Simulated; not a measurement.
# Ga2SbP: the cost of one run

Computed with an electronic-structure code (DFT PBE, scalar-relativistic, plane waves, PAW, unless a step's input says otherwise).

4 further runs of the same task are left out: 4 set aside as unsound or not needed.

## 1. The starting structure

The structure is trigonal, space group P3m1 (No. 156). The conventional cell has a = 4.131 Å, b = 4.131 Å, c = 6.840 Å, α = 90.00°, β = 90.00°, γ = 120.00°. Ga (site symmetry 3m) is surrounded by 1 P at 2.39 Å and 3 Sb at 2.60 Å. Ga (site symmetry 3m) is surrounded by 3 P at 2.49 Å and 1 Sb at 2.69 Å. Sb (site symmetry 3m) is surrounded by 4 Ga at 2.60 to 2.69 Å. Around P (site symmetry 3m) lie 4 Ga at 2.39 to 2.49 Å.

Coordinates:

```xyz
4
Lattice="4.1311 0.0000 0.0000 -2.0656 3.5777 0.0000 0.0000 0.0000 6.8402" Properties=species:S:1:pos:R:3 pbc="T T T"
Ga    0.0000    0.0000    3.5873
Ga    2.0656    1.1926   -0.1515
Sb    2.0656    1.1926    2.5412
P     0.0000    0.0000    5.9797
```

This is a trial structure built by rule; it need not be a known or stable form of this composition.

It is the result of an earlier relaxation at this level (volume 25.27 Å³/atom; gap on the mesh: none (metal)).

It is a trial structure (swap of P by Sb on half of its sites in GaP), so another structure or a mixture of phases may lie lower.

## 2. Field gradients

Contents of input.yaml:

```yaml
crystal:
  lattice:
    - [4.1311210756, 0.0, 0.0]
    - [-2.0655605378, 3.5776557976, 0.0]
    - [0.0, 0.0, 6.8402447871]
  atoms:
    - { symbol: Ga, position: [0.0, 0.0, 0.5244450188] }
    - { symbol: Ga, position: [0.6666666667, 0.3333333333, -0.0221463664] }
    - { symbol: Sb, position: [0.6666666667, 0.3333333333, 0.3715109662] }
    - { symbol: P, position: [0.0, 0.0, 0.8741903812] }
basis:
  ecutwfc: 420
kpoints:
  mp_grid: { grid: [12, 12, 6] }
hamiltonian:
  xc: pbe
scf:
  occupations: { method: fermi_dirac, width: 0.15 }
output:
  forces: true
  stress: true
  eigenvalues: true
  efg: {}
checkpoint:
  read: start.run
  write: ck
  compress: false
  write_wavefunctions: false
  write_every: 100000
```

Command:

```bash
dft run input.yaml --threads 2 --pin off --max-ram 6144MiB --backend cpu --events-out ev --progress --plain --runs-dir out
```

Q: Estimate wall time and peak memory on 2 threads of Intel Xeon 6975P-C (Granite Rapids), shared host.

About 5.7 s, with a peak of 0.58 GiB.
